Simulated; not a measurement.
# Ti3ZnN: one candidate of a structure search, part 2 of 3

The task: take a trial cell of Ti3ZnN to zero force and stress.

DFT PBE, scalar-relativistic, plane waves, PAW. Earlier steps stand in the parts before.

## Step 3: A loose first relaxation

input.yaml

```yaml
crystal:
  lattice:
    - [3.77913294, 0.0, 0.0]
    - [-1.88956647, 3.27282513, 0.0]
    - [0.0, 0.0, 5.25377386]
  atoms:
    - { symbol: Ti, position: [0.33333333, 0.66666667, 0.0], spin: 1.0 }
    - { symbol: Ti, position: [0.0, 0.0, 0.0], spin: -1.0 }
    - { symbol: Ti, position: [0.66666667, 0.33333333, 0.0], spin: -1.0 }
    - { symbol: Zn, position: [0.0, 0.0, 0.5] }
    - { symbol: "N", position: [0.33333333, 0.66666667, 0.5] }
basis:
  ecutwfc: 420
kpoints:
  mp_grid: { grid: [6, 6, 4] }
hamiltonian:
  xc: pbe
scf:
  occupations: { method: gaussian, width: 0.1 }
  lower_state_search: "off"
output:
  forces: true
  stress: true
  eigenvalues: true
  populations: true
magnetization:
  spin_polarized: true
relax:
  adjacent_minimum: "off"
  f_tol: 0.04
  max_steps: 70
  cell: { stress_tol: 0.4 }
```

Started as:

```console
$ dft run input.yaml --threads 1 --pin off --max-ram 2560MiB --backend cpu --events-out ev --progress --plain --runs-dir out
```

The program printed:

```text
Warning: RAYON_NUM_THREADS=1 ignored (pool sized by the plan → 1); use --threads N
Engine: dft, x86_64-unknown-linux-gnu
Pseudopotentials: kind: paw
Pseudopotential: Ti, paw, valence charge 12, recommended cutoff 420 eV (normal), Ti.paw
Pseudopotential: Zn, paw, valence charge 12, recommended cutoff 420 eV (normal), Zn.paw
Pseudopotential: N, paw, valence charge 5, recommended cutoff 420 eV (normal), N.paw
Functional definition: PBE
  parameter kappa = 0.804
  parameter beta = 0.06672455060314922
  exchange = pbe_x(kappa = kappa, mu = beta*pi^2/3)
  correlation = pbe_c(beta = beta)
Crystal: 5 atoms, lattice volume = 64.981 Å³
Basis set: ecut = 420 eV, 1265 PW (Γ), exchange–correlation on 54×54×72 points (8 copies of the dense FFT grid, shifted against one another)
Bands: 34, of which v1, the nominal top of the filled ones, is band 27 counted from 1 (26 counted from 0)
Symmetry: 12 space group operations
Space group: P-6m2 (ITA 187), of the structure as read, at distance tolerance 4.0e-5 Å
Magnetic group: BNS 187.209 (UNI 1439), of the structure as read, at distance tolerance 4.0e-5 Å
k-points: 21 of 144 (time reversal used)
Non-local potential: Ti, projectors of the file, l = 0: 3, l = 1: 2, l = 2: 3, l = 3: 1
Non-local potential: Zn, projectors of the file, l = 0: 2, l = 1: 2, l = 2: 3, l = 3: 1
Non-local potential: N, projectors of the file, l = 0: 2, l = 1: 2, l = 2: 1
PAW form: soft (Blöchl's): semilocal exchange-correlation on the pseudo side does not see the compensation charge
PAW one-centre angular grid: Ti, 590 points (default); XC on 64 Gauss nodes
PAW one-centre angular grid: Zn, 590 points (default); XC on 64 Gauss nodes
PAW one-centre angular grid: N, 110 points (default); XC on 64 Gauss nodes
Initial density: superposition of atomic densities (chi_scale 0.1, normalization cell, long waves kept (reshape's long-wave potential 0.13 eV rms))
Starting moments: Σ|m| = 3 μB on 3 of 5 sites
Initial wavefunctions: pseudopotential atomic-orbital guess
Functional: x = pbe(κ = 0.804, μ = 0.2195149727645171), c = pbe(β = 0.06672455060314922)
SCF iter   1: F=—  HF=-11222.645041 eV  |F-HF|=—  |Δ(HF+E_count)|=         —  Δρ=2.28e-1 (↑2.28e-1 ↓2.10e-1)  dr2=3.49e2  dr2_m=6.45e-1  M=-0.389 μB ∫|m|=1.279 μB  β_m=0.30  ethr=3.10e-3  ⟨swp⟩=6.0  Hψ=5508  notcnv=0
preconditioner: auto → Kerker (q_TF=auto, 2.637 Å⁻¹)  [metal: Δε(μ)=0.010 eV  Ē_g=4.317 eV  σ=0.100 eV  W_gap=0.06  n_scr=22 (ndim 8)  ℏωp=24.8 eV  f_vac=0.000  D(μ)=5.29/eV (n_scr^D=54)]
spin=Collinear: Kerker preconditioning applied to the charge; magnetization (m = ρ↑ − ρ↓) channel mixes plain (no charge-response kernel on spin).
SCF iter   2: F=—  HF=-11199.191682 eV  |F-HF|=—  |Δ(HF+E_count)|=    2.35e1  Δρ=8.36e-2 (↑8.30e-2 ↓8.36e-2)  dr2=3.19e1  dr2_m=5.99e-1  M=-0.188 μB ∫|m|=0.871 μB  β_m=0.30  ethr=3.10e-3  ⟨swp⟩=4.1  Hψ=4070  notcnv=0  defer=85
SCF iter   3: F=—  HF=-11194.762557 eV  |F-HF|=—  |Δ(HF+E_count)|=    4.43e0  Δρ=5.19e-2 (↑5.19e-2 ↓4.84e-2)  dr2=8.00e0  dr2_m=4.21e-1  M=-0.076 μB ∫|m|=0.659 μB  β_m=0.30  ethr=3.10e-3  ⟨swp⟩=3.5  Hψ=3389  notcnv=0  defer=65
SCF iter   4: F=—  HF=-11193.547205 eV  |F-HF|=—  |Δ(HF+E_count)|=    1.22e0  Δρ=3.13e-2 (↑3.13e-2 ↓3.04e-2)  dr2=5.37e0  dr2_m=2.44e-1  M=-0.110 μB ∫|m|=0.585 μB  β_m=0.30  ethr=3.10e-3  ⟨swp⟩=2.2  Hψ=2631  notcnv=0  defer=67
SCF iter   5: F=—  HF=-11192.293824 eV  |F-HF|=—  |Δ(HF+E_count)|=    1.25e0  Δρ=2.05e-2 (↑2.05e-2 ↓1.97e-2)  dr2=1.37e0  dr2_m=1.44e-1  M=-0.132 μB ∫|m|=0.485 μB  β_m=0.30  ethr=3.10e-3  ⟨swp⟩=3.3  Hψ=2750  notcnv=0  defer=72
SCF iter   6: F=—  HF=-11192.223482 eV  |F-HF|=—  |Δ(HF+E_count)|=   7.03e-2  Δρ=1.96e-2 (↑1.76e-2 ↓1.96e-2)  dr2=8.72e-1  dr2_m=1.01e-1  M=-0.041 μB ∫|m|=0.373 μB  β_m=0.30  ethr=2.58e-3  ⟨swp⟩=3.3  Hψ=2385  notcnv=0  defer=84
SCF iter   7: F=—  HF=-11192.169466 eV  |F-HF|=—  |Δ(HF+E_count)|=   5.40e-2  Δρ=1.44e-2 (↑1.15e-2 ↓1.44e-2)  dr2=2.44e-1  dr2_m=5.80e-2  M=-0.070 μB ∫|m|=0.331 μB  β_m=0.30  ethr=1.64e-3  ⟨swp⟩=2.1  Hψ=2575  notcnv=0  defer=76
Mixer restart at iter 7: flushing history
spin-set hold released at iteration 7 (site moments contracting): the magnetisation degrees of freedom join the quasi-Newton model from the next iteration; the mixer history was flushed
SCF iter   8: F=—  HF=-11192.110235 eV  |F-HF|=—  |Δ(HF+E_count)|=   5.92e-2  Δρ=8.36e-3 (↑8.19e-3 ↓8.36e-3)  dr2=3.63e-2  dr2_m=3.61e-2  M=-0.082 μB ∫|m|=0.285 μB  β_m=0.39  ethr=4.60e-4  ⟨swp⟩=2.4  Hψ=2160  notcnv=0  defer=76
SCF iter   9: F=—  HF=-11192.116653 eV  |F-HF|=—  |Δ(HF+E_count)|=   6.42e-3  Δρ=5.64e-3 (↑5.28e-3 ↓5.64e-3)  dr2=1.24e-2  dr2_m=1.57e-2  M=-0.073 μB ∫|m|=0.213 μB  β_m=0.68  ethr=6.85e-5  ⟨swp⟩=1.0  Hψ=1768  notcnv=0  defer=74
SCF iter  10: F=—  HF=-11192.128064 eV  |F-HF|=—  |Δ(HF+E_count)|=   1.14e-2  Δρ=2.90e-3 (↑2.90e-3 ↓1.92e-3)  dr2=1.96e-2  dr2_m=3.87e-4  M=-0.039 μB ∫|m|=0.062 μB  β_m=0.53  ethr=2.33e-5  ⟨swp⟩=2.6  Hψ=2526  notcnv=0  defer=74
SCF iter  11: F=—  HF=-11192.126516 eV  |F-HF|=—  |Δ(HF+E_count)|=   1.55e-3  Δρ=7.88e-4 (↑6.58e-4 ↓7.88e-4)  dr2=2.29e-3  dr2_m=1.21e-4  M=-0.034 μB ∫|m|=0.046 μB  β_m=0.68  ethr=2.33e-5  ⟨swp⟩=2.0  Hψ=1897  notcnv=0  defer=74
SCF iter  12: F=—  HF=-11192.126939 eV  |F-HF|=—  |Δ(HF+E_count)|=   4.23e-4  Δρ=4.25e-4 (↑4.25e-4 ↓4.01e-4)  dr2=9.50e-4  dr2_m=1.07e-5  M=-0.020 μB ∫|m|=0.020 μB  β_m=0.65  ethr=4.32e-6  ⟨swp⟩=2.0  Hψ=1727  notcnv=0  defer=74
SCF iter  13: F=—  HF=-11192.126936 eV  |F-HF|=—  |Δ(HF+E_count)|=   2.58e-6  Δρ=2.31e-4 (↑1.82e-4 ↓2.31e-4)  dr2=1.08e-4  dr2_m=7.65e-6  M=-0.013 μB ∫|m|=0.013 μB  β_m=0.71  ethr=1.79e-6  ⟨swp⟩=2.0  Hψ=1807  notcnv=0  defer=74
SCF iter  14: F=—  HF=-11192.126948 eV  |F-HF|=—  |Δ(HF+E_count)|=   1.18e-5  Δρ=1.53e-4 (↑1.53e-4 ↓1.13e-4)  dr2=4.26e-5  dr2_m=4.31e-6  M=-0.009 μB ∫|m|=0.009 μB  β_m=0.78  ethr=2.04e-7  ⟨swp⟩=2.0  Hψ=1832  notcnv=0  defer=74
SCF iter  15: F=—  HF=-11192.126937 eV  |F-HF|=—  |Δ(HF+E_count)|=   1.10e-5  Δρ=1.30e-4 (↑8.34e-5 ↓1.30e-4)  dr2=2.93e-5  dr2_m=2.42e-6  M=-0.006 μB ∫|m|=0.007 μB  β_m=0.74  ethr=8.04e-8  ⟨swp⟩=2.8  Hψ=2307  notcnv=0  defer=74
SCF iter  16: F=—  HF=-11192.126938 eV  |F-HF|=—  |Δ(HF+E_count)|=   4.29e-7  Δρ=6.13e-5 (↑5.19e-5 ↓6.13e-5)  dr2=7.00e-6  dr2_m=1.02e-6  M=-0.004 μB ∫|m|=0.005 μB  β_m=0.87  ethr=5.53e-8  ⟨swp⟩=1.5  Hψ=1484  notcnv=0  defer=74
SCF iter  17: F=—  HF=-11192.126939 eV  |F-HF|=—  |Δ(HF+E_count)|=   1.22e-6  Δρ=3.58e-5 (↑2.79e-5 ↓3.58e-5)  dr2=1.36e-6  dr2_m=2.24e-7  M=-0.002 μB ∫|m|=0.002 μB  β_m=0.71  ethr=1.32e-8  ⟨swp⟩=2.0  Hψ=1908  notcnv=0  defer=75
iter 18 did not close the SCF: its close was put off for a magnetic moment that had not settled (scf_convergence_deferred on its scf_iter line)
SCF iter  18: F=-11192.126939 eV  HF=-11192.126939 eV  |F-HF|=1.42e-9  |Δ(HF+E_count)|=   2.58e-7  Δρ=1.23e-5 (↑8.34e-6 ↓1.23e-5)  dr2=7.02e-8  dr2_m=5.66e-8  M=-0.001 μB ∫|m|=0.001 μB  β_m=0.85  ethr=1.89e-10  ⟨swp⟩=10.0  Hψ=7057  notcnv=0
iter 19 did not close the SCF: its close was put off for a magnetic moment that had not settled (scf_convergence_deferred on its scf_iter line)
SCF iter  19: F=-11192.126939 eV  HF=-11192.126939 eV  |F-HF|=3.64e-8  |Δ(HF+E_count)|=   7.54e-8  Δρ=8.62e-6 (↑7.52e-6 ↓8.62e-6)  dr2=6.37e-8  dr2_m=2.74e-8  M=-0.001 μB ∫|m|=0.001 μB  β_m=0.93  ethr=1.32e-10  ⟨swp⟩=2.1  Hψ=4673  notcnv=0
iter 20 did not close the SCF: its close was put off for a magnetic moment that had not settled (scf_convergence_deferred on its scf_iter line)
SCF iter  20: F=-11192.126939 eV  HF=-11192.126939 eV  |F-HF|=1.70e-8  |Δ(HF+E_count)|=   3.58e-8  Δρ=4.95e-6 (↑4.95e-6 ↓3.94e-6)  dr2=2.28e-8  dr2_m=8.18e-9  M=-0.000 μB ∫|m|=0.000 μB  β_m=0.96  ethr=1.20e-10  ⟨swp⟩=2.0  Hψ=4546  notcnv=0
iter 21 did not close the SCF: its close was put off for a magnetic moment that had not settled (scf_convergence_deferred on its scf_iter line)
SCF iter  21: F=-11192.126939 eV  HF=-11192.126939 eV  |F-HF|=2.77e-8  |Δ(HF+E_count)|=   1.14e-8  Δρ=4.24e-6 (↑2.93e-6 ↓4.24e-6)  dr2=2.79e-8  dr2_m=2.47e-9  M=-0.000 μB ∫|m|=0.000 μB  β_m=0.88  ethr=4.31e-11  ⟨swp⟩=2.0  Hψ=4179  notcnv=0
iter 22 did not close the SCF: its close was put off for a magnetic moment that had not settled (scf_convergence_deferred on its scf_iter line)
SCF iter  22: F=-11192.126939 eV  HF=-11192.126939 eV  |F-HF|=7.39e-9  |Δ(HF+E_count)|=  2.33e-10  Δρ=2.24e-6 (↑2.24e-6 ↓1.52e-6)  dr2=6.74e-9  dr2_m=7.09e-10  M=-0.000 μB ∫|m|=0.000 μB  β_m=0.80  ethr=4.31e-11  ⟨swp⟩=2.0  Hψ=4009  notcnv=0
iter 23 did not close the SCF: its close was put off for a magnetic moment that had not settled (scf_convergence_deferred on its scf_iter line)
SCF iter  23: F=-11192.126939 eV  HF=-11192.126939 eV  |F-HF|=2.12e-9  |Δ(HF+E_count)|=  5.98e-10  Δρ=9.65e-7 (↑9.65e-7 ↓6.70e-7)  dr2=2.32e-9  dr2_m=1.36e-10  M=-0.000 μB ∫|m|=0.000 μB  β_m=0.74  ethr=1.27e-11  ⟨swp⟩=1.1  Hψ=3551  notcnv=0
SCF iter  24: F=-11192.126939 eV  HF=-11192.126939 eV  |F-HF|=1.87e-10  |Δ(HF+E_count)|=  1.27e-11  Δρ=3.94e-7 (↑2.16e-7 ↓3.94e-7)  dr2=2.04e-10  dr2_m=2.88e-11  M=-0.000 μB ∫|m|=0.000 μB  ethr=4.37e-12  ⟨swp⟩=1.0  Hψ=3224  notcnv=0
WARN: the starting moments were not kept: the SCF closed with an absolute magnetisation of 1.6e-5 μB, where they sum to 3 μB in size (3 sites). That is at most 0.1 of that sum. Measured as dr2_m measures the in/out step, that magnetisation stands 4.3e-11 eV from none, at or under the dr2_threshold of 1.0e-7 eV: it is no larger than a step whose dr2_m would equal this threshold. The system may hold no moment; this SCF shows only that its start led to no more than that. To try another start: raise the starting moments (crystal.atoms[].spin, magnetization.per_species, magnetization.initial_magnetization, or on a non-collinear deck that types none of these the spinor_matrix: blocks that start its atoms; where the total moment is fixed, keep their sum and leave initial_magnetization as it is; typed ones take the place of any that the run laid by itself, positive ones on a crystal's lanthanoids without a Hubbard term where scf.initial_density.shell_occupations: [] is typed) or, if the notice of its spin-set hold's release reads "site moments contracting" or "site moments show no strong build", lengthen the hold (scf.mixing.spin_hold: { on: { confirm: 4 } }). Each may lead to a state that holds a moment. A second SCF, from the converged charge density, with the starting moments and any scf.initial_density.shell_occupations laid on it anew, would have followed, and was not run: the deck does not ask for one (magnetization.retry_lost_moments is false, the default). To let it run, set magnetization.retry_lost_moments: true and run the deck again, where that key's refused combinations let it; where memory then withholds it, that run's warning says so.
SCF 1 converged in 24 iterations: F = -11192.126939 eV  dr2 = 2.04e-10
relax step   1: F+E_penalty+E_count = -11192.12693882 eV  Δ(F+E_penalty+E_count) = +0.000e0 eV  max|allowed force component| = 6.384e-17 eV/Å  Δτ_max = 0.0000 Å  P = +37.700 GPa  Ω = 64.981 Å³  (24 SCF iters, dr2 threshold 1.00e-7 eV, accepted)
[... from here on, the SCF cycles and remarks between the steps are left out ...]
relax step   2: F+E_penalty+E_count = -11194.03843210 eV  Δ(F+E_penalty+E_count) = -1.911e0 eV  max|allowed force component| = 3.516e-17 eV/Å  Δτ_max = 0.0000 Å  P = +21.751 GPa  Ω = 69.922 Å³  energy of the carried Pulay correction = -7.500e-3 eV  (15 SCF iters, dr2 threshold 5.00e-7 eV, accepted)
relax step   3: F+E_penalty+E_count = -11195.18045373 eV  Δ(F+E_penalty+E_count) = -1.142e0 eV  max|allowed force component| = 1.311e-16 eV/Å  Δτ_max = 0.0000 Å  P = +11.777 GPa  Ω = 75.108 Å³  energy of the carried Pulay correction = -1.480e-2 eV  (23 SCF iters, dr2 threshold 5.00e-7 eV, accepted)
relax step   4: F+E_penalty+E_count = -11195.90568566 eV  Δ(F+E_penalty+E_count) = -7.252e-1 eV  max|allowed force component| = 1.388e-16 eV/Å  Δτ_max = 0.0000 Å  P = +5.451 GPa  Ω = 78.447 Å³  energy of the carried Pulay correction = -1.956e-2 eV  (22 SCF iters, dr2 threshold 5.00e-7 eV, accepted)
relax step   5: F+E_penalty+E_count = -11196.09727356 eV  Δ(F+E_penalty+E_count) = -1.916e-1 eV  max|allowed force component| = 1.277e-16 eV/Å  Δτ_max = 0.0000 Å  P = +1.333 GPa  Ω = 80.793 Å³  energy of the carried Pulay correction = -2.291e-2 eV  (18 SCF iters, dr2 threshold 5.00e-7 eV, accepted)
relax step   6: F+E_penalty+E_count = -11196.09341324 eV  Δ(F+E_penalty+E_count) = +3.860e-3 eV  max|allowed force component| = 2.128e-16 eV/Å  Δτ_max = 0.0000 Å  P = -1.690 GPa  Ω = 83.067 Å³  energy of the carried Pulay correction = -2.543e-2 eV  (17 SCF iters, dr2 threshold 5.00e-7 eV, rejected (line search))
relax step   7: F+E_penalty+E_count = -11196.10446151 eV  Δ(F+E_penalty+E_count) = -7.188e-3 eV  max|allowed force component| = 2.239e-16 eV/Å  Δτ_max = 0.0000 Å  P = +0.091 GPa  Ω = 81.712 Å³  energy of the carried Pulay correction = -2.392e-2 eV  (18 SCF iters, accepted)
relax step   8: F+E_penalty+E_count = -11196.35956798 eV  Δ(F+E_penalty+E_count) = -2.551e-1 eV  max|allowed force component| = 2.739e-16 eV/Å  Δτ_max = 0.0000 Å  P = +4.300 GPa  Ω = 81.712 Å³  stress off target by 6.16e0 GPa  SCF on the basis re-selected at this cell (its energy is not comparable with the rows above)  (13 SCF iters)
relax step   9: F+E_penalty+E_count = -11196.44109160 eV  Δ(F+E_penalty+E_count) = -8.152e-2 eV  max|allowed force component| = 3.664e-16 eV/Å  Δτ_max = 0.0000 Å  P = +1.675 GPa  Ω = 84.634 Å³  energy of the carried Pulay correction = -3.062e-3 eV  (19 SCF iters, dr2 threshold 5.00e-7 eV, accepted)
relax step  10: F+E_penalty+E_count = -11196.45277567 eV  Δ(F+E_penalty+E_count) = -1.168e-2 eV  max|allowed force component| = 5.570e-16 eV/Å  Δτ_max = 0.0000 Å  P = -0.417 GPa  Ω = 87.451 Å³  energy of the carried Pulay correction = -6.905e-3 eV  (24 SCF iters, dr2 threshold 5.00e-7 eV, accepted)
relax step  11: F+E_penalty+E_count = -11196.45506427 eV  Δ(F+E_penalty+E_count) = -2.289e-3 eV  max|allowed force component| = 4.274e-16 eV/Å  Δτ_max = 0.0000 Å  P = -0.024 GPa  Ω = 86.866 Å³  energy of the carried Pulay correction = -6.029e-3 eV  (18 SCF iters, dr2 threshold 5.00e-7 eV, accepted)
relax step  12: F+E_penalty+E_count = -11196.46119841 eV  Δ(F+E_penalty+E_count) = -6.134e-3 eV  max|allowed force component| = 4.237e-16 eV/Å  Δτ_max = 0.0000 Å  P = -0.035 GPa  Ω = 86.866 Å³  stress off target by 5.65e-2 GPa  SCF on the basis re-selected at this cell (its energy is not comparable with the rows above)  (11 SCF iters)
basis re-selected at this cell: Δ(F+E_penalty+E_count) = -6.134e-3 eV, ΔP = -0.011 GPa vs the last step (what re-selecting the basis moved, of the pressure what is left beyond the Pulay correction that the steps carried, after the strain that the cell walked since its last selection, with what the two solves' SCF thresholds leave and, on support functions, any second-order correction that the steps lacked; it is no measure of the basis error at this ecutwfc). This SCF's stress stands 5.65e-2 GPa from its target on what of the cell is left free (relax.cell.stress_tol is 4.00e-1 GPa) and its largest allowed force component is 4.24e-16 eV/Å (relax.f_tol is 4.00e-2 eV/Å): within both
SCF converged after 11 iterations
Magnetization: -0.0003 μB (26.4999 up, 26.5001 down)
Absolute magnetization: 0.0003 μB (∫|ρ↑−ρ↓|, with the PAW one-centre terms)
Spin contamination: 0.0000 ħ² per cell (⟨S²⟩ above its minimum at these occupations)
Per-site moments (μB) at R_I (Å): [(2.6292845284335133e-5, 0.9573213156496778), (-5.2518360493795826e-5, 0.9573213156496778), (-0.00011772946506969465, 1.1071117888174482), (-4.627364508553693e-6, 0.9573213156496778), (-6.496874527533163e-5, 0.9573213156496778)]
Free energy (F): -11196.461198 eV
Harris-Foulkes:  -11196.461198 eV  (|F-HF|=2.62e-10)
Internal energy: -11196.430361 eV  (E = F + TS)
E sigma→0 (E₀):  -11196.445780 eV
Entropy (-TS):   -0.030838 eV (-6.168 meV/atom)
Fermi energy:    9.969333 eV
--- Per-component energies (eV) ---
  E_band       = -532.052768
  E_kinetic    = 1074.439547
  E_local      = -5020.288817  (includes V_loc(G=0)·N_el)
  E_nonlocal   = 687.227757
  E_hartree    = 2071.632378
  E_xc         = -486.776167
  E_vxc        = -490.095838  (∫ρ·V_xc dr)
  E_paw        = -5096.233487  (= ΣΔE_a)
  E_vpaw       = -926.599697  (= ΣTr[D̂ρ^β])
  E_aug_tail   = 0.000077  (compensation charges beyond the density's cutoff)
  E_ewald      = -4426.431650
  E_smearing   = -0.030838  (= −TS)
  E_closure    = 0.000000  (closes the sum)
  Σ components = -11196.461198   (vs F -11196.461198, Δ=0.00e0)
--- Forces (eV/Å), atoms counted from 1 ---
  atom   1  Ti     0.00000000     0.00000000     0.00000000
  atom   2  Ti     0.00000000     0.00000000     0.00000000
  atom   3  Ti    -0.00000000    -0.00000000     0.00000000
  atom   4  Zn     0.00000000     0.00000000     0.00000000
  atom   5  N     -0.00000000    -0.00000000     0.00000000
  max |Σ_I F_I| component: 1.02e-16 eV/Å
--- Stress (GPa, compression-positive) ---
       -0.023556      -0.000000       0.000000
        0.000000      -0.023556       0.000000
        0.000000       0.000000      -0.056454
  P = ⅓ Tr σ = -0.0345 GPa (-0.345 kbar)
--- Band table (eV; the first three rows and the last of 42) ---
  k-point 0 ↑: bands = ["-46.8752", "-46.5588", "-46.2638", "-23.3272", "-23.2526", "-23.2526", "-23.0292", "-23.0292", "-22.8235", "-22.6456", "-22.3507", "-22.3507", "-3.2241", "2.5194", "2.8833", "2.8833", "3.1720", "3.1720", "5.0750", "7.5224", "7.8874", "7.9480", "7.9480", "9.7237", "9.7237", "10.2196", "10.2196", "10.4523", "10.4523", "10.5226", "10.5226", "11.0511", "11.0511", "11.2587"]
[... 3 lines left out ...]
--- Relaxed structure (10 steps of the walk, 9 accepted, 2 SCFs on fresh bases) ---
  F+E_penalty+E_count = -11196.46119841 eV   max|allowed force component| = 4.237e-16 eV/Å   (the final SCF, on the basis selected at the relaxed cell)
  cell:  # Å, volume = 86.8662 Å³
    - [4.648663922158269, 0.0, 0.0]
    - [-2.3243319610791344, 4.0258610502452665, 0.0]
    - [0.0, 0.0, 4.641557894059043]
  atoms:
    - { symbol: Ti, position: [0.3333333333333333, 0.6666666666666666, 0.0] }
    - { symbol: Ti, position: [1.4802973709920953e-17, -5.181040782962699e-17, 0.0] }
    - { symbol: Ti, position: [0.6666666666666669, 0.3333333333333333, 0.0] }
    - { symbol: Zn, position: [1.4802973709920953e-17, -5.181040782962699e-17, 0.5] }
    - { symbol: N, position: [0.3333333333333333, 0.6666666666666666, 0.5] }
--- Löwdin populations: 5 sites ---
  site symbol       q [e]    m [muB]
     0     Ti     11.7159     0.0000
     1     Ti     12.1701    -0.0001
     2     Ti     11.7366    -0.0002
     3     Zn     11.0265     0.0000
     4      N      5.8734    -0.0001
  spilling = 0.009010 (of n_electrons = 53.000000)
```

Wall time 4.4 min (1 thread of Intel Xeon Platinum 8259CL at 2.50GHz (Skylake/Cascade Lake), shared host); peak memory 0.45 GiB.

Step by step:

| step | E - E(step 1) (eV/cell) | largest force component (eV/Å) | pressure (GPa) | volume (Å³) |
| --- | --- | --- | --- | --- |
| 1 | 0.0000 | 0.0000 | 37.70 | 64.98 |
| 2 | -1.9115 | 0.0000 | 21.75 | 69.92 |
| 3 | -3.0535 | 0.0000 | 11.78 | 75.11 |
| 4 | -3.7787 | 0.0000 | 5.45 | 78.45 |
| 5 | -3.9703 | 0.0000 | 1.33 | 80.79 |
| 6 | -3.9665 | 0.0000 | -1.69 | 83.07 |
| 7 | -3.9775 | 0.0000 | 0.09 | 81.71 |
| 8 | -4.2326 | 0.0000 | 4.30 | 81.71 |
| 9 | -4.3142 | 0.0000 | 1.67 | 84.63 |
| 10 | -4.3258 | 0.0000 | -0.42 | 87.45 |
| 11 | -4.3281 | 0.0000 | -0.02 | 86.87 |
| 12 | -4.3343 | 0.0000 | -0.03 | 86.87 |

Step 1 is the start. Steps 8, 12 each repeat the geometry before them on a plane-wave basis chosen anew, so the energy can jump there without any move. Step 6 was tried and not accepted.

|  | before | after | change |
| --- | --- | --- | --- |
| a (Å) | 3.779 | 4.649 | +23.0 % |
| b (Å) | 3.779 | 4.649 | +23.0 % |
| c (Å) | 5.254 | 4.642 | -11.7 % |
| volume (Å³/atom) | 13.00 | 17.37 | +33.7 % |
| shortest distance (Å) | 2.182 | 2.321 | +6.4 % |
| space group (0.01 Å) | P-6m2 | P-6m2 | same |

The run keeps the 12 symmetry operations of the start, so it could not have lowered the symmetry.

Site by site:

```
atom  Löwdin electrons
 Ti1             11.72
 Ti2             12.17
 Ti3             11.74
 Zn4             11.03
  N5              5.87
```

The Löwdin counts miss 0.48 of the 53 electrons, which the atomic orbitals do not span, so they are no charges.

(Continued in part 3 of 3.)
